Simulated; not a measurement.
**ClFH3SiSn: vertical energies of changing the electron count from a Python script**

A script is to give vertical energies of changing the electron count; the system is ClFH3SiSn. SMILES: [F][Sn]([SiH3])[Cl].

Computed with the Python package of the program. Level of theory: r2SCAN/def2-SVPD.

## Step 1: The structure

Bond lengths: F1–Sn2 2.005 Å, Sn2–Si3 2.499 Å, Sn2–Cl4 2.318 Å, Si3–H5 1.498 Å, Si3–H6 1.499 Å, Si3–H7 1.442 Å. Angles: F1–Sn2–Si3 109.2°, F1–Sn2–Cl4 109.5°, Si3–Sn2–Cl4 107.5°, Sn2–Si3–H5 109.6°, Sn2–Si3–H6 109.9°, Sn2–Si3–H7 112.1°, H5–Si3–H6 107.9°, H5–Si3–H7 109.3°, H6–Si3–H7 107.8°.

No structure file is read: the coordinates are typed or built in the script.

## Step 2: Script

The input, clfh3sisn.py:

```python
"""Vertical ionisation energy of ClFH3SiSn."""

import dft as az

BASIS_SET = "def2-SVPD"
FUNCTIONAL = "r2scan"


def single_point(molecule, charge=0, unpaired=0):
    calc = (
        molecule.calculation()
        .basis(gaussian=BASIS_SET)  # the orbital basis, by name
        .functional(FUNCTIONAL)
        .accuracy("medium")  # preset for grids and thresholds
    )
    if charge:
        calc = calc.charge(charge)
    if unpaired:
        calc = calc.spin("collinear", total=unpaired)
    report = calc.run().report
    if report["published_state_doubts"]:
        print("  doubts:", report["published_state_doubts"])
    return report["free_energy_ev"]


def main() -> None:
    geometry_ang = [
        ("F", (-0.202, -2.6256, 0.8677)),
        ("Sn", (-1.1119, -0.9024, 0.3939)),
        ("Si", (0.609, 0.8873, 0.1146)),
        ("Cl", (-2.209, -1.1368, -1.6345)),
        ("H", (1.5766, 0.492, -0.9581)),
        ("H", (1.3787, 1.0577, 1.3899)),
        ("H", (0.0199, 2.1599, -0.2192)),
    ]
    molecule = az.Crystal.molecule()
    for symbol, xyz in geometry_ang:
        molecule = molecule.atom(symbol, xyz)

    # delta-SCF style differences, no relaxation
    parent = single_point(molecule, 0, 1)
    cation = single_point(molecule, 1, 0)
    print(f"E(N)   = {parent:.5f} eV")
    print(f"E(N-1) = {cation:.5f} eV  (0 unpaired)")
    print(f"vertical ionisation energy {cation - parent:.3f} eV")
    other = single_point(molecule, 1, 2)
    print(f"to the state with 2 unpaired electrons: {other - parent:.3f} eV")


if __name__ == "__main__":
    main()
```

## Step 3: The input behind the calls

The engine receives this input (first run):

```yaml
crystal:
  periodic: [false, false, false]
  atoms:
    - { symbol: F, position_ang: [-0.202, -2.6256, 0.8677] }
    - { symbol: Sn, position_ang: [-1.1119, -0.9024, 0.3939] }
    - { symbol: Si, position_ang: [0.609, 0.8873, 0.1146] }
    - { symbol: Cl, position_ang: [-2.209, -1.1368, -1.6345] }
    - { symbol: H, position_ang: [1.5766, 0.492, -0.9581] }
    - { symbol: H, position_ang: [1.3787, 1.0577, 1.3899] }
    - { symbol: H, position_ang: [0.0199, 2.1599, -0.2192] }
accuracy: medium
basis:
  gaussian:
    orbitals: def2-SVPD
hamiltonian:
  xc: r2scan
magnetization:
  spin_polarized: true
  initial_magnetization: 1.0
```

## Step 4: Launch

On the command line:

```
> python clfh3sisn.py
```

What it wrote:

```text
E(N)   = -28990.23475 eV
E(N-1) = -28981.55836 eV  (0 unpaired)
vertical ionisation energy 8.676 eV
to the state with 2 unpaired electrons: 10.908 eV
```

It took 93 s on 1 thread of Arm Neoverse V2, shared host; peak memory 0.38 GiB.

## Step 5: What changed from run to run

The engine's inputs for the other runs:

Run 2, against run 1:

```diff
@@ -17,3 +17 @@
-magnetization:
-  spin_polarized: true
-  initial_magnetization: 1.0
+total_charge: 1.0
```

Run 3, against run 1:

```diff
@@ -19 +19,2 @@
-  initial_magnetization: 1.0
+  initial_magnetization: 2.0
+total_charge: 1.0
```

## Step 6: The engine's runs

From the records of these 3 runs:

| run | system | unpaired or total moment | energy (eV) | <S²> | SCF cycles | CPU time (s) |
| --- | --- | --- | --- | --- | --- | --- |
| 1 | ClFH3SiSn | 1 | -28990.2347 | 0.75 | 18 | 22 |
| 2 | ClFH3SiSn, charge +1 | not set | -28981.5584 | 0.00 | 18 | 10 |
| 3 | ClFH3SiSn, charge +1 | 2 | -28979.3269 | 2.01 | 72 | 61 |

Totals carry meaning only in balanced differences at one level of theory.

## Step 7: Summary of results

| quantity | value |
| --- | --- |
| vertical ionisation energy | 8.676 eV |
| runs compared | 3 |

**Reading.** The ionisation energy is a difference of two total energies at the neutral geometry. The dearest, run 3, took some 6 times as long as run 2. Reading the output:
- The geometry is a force-field or estimated start, not a minimum of this method, and the basis set is short of its limit. All parts are taken at fixed geometry, without zero-point energy. At an unrelaxed start these energies can be a whole eV from those at the minimum, and a small affinity can change sign.
- def2 sets replace the cores of elements past krypton by effective core potentials.
- The species is open-shell (spin multiplicity 2).
- Only the spin states typed were run; another state of an ion can lie lower, by up to an eV or two.
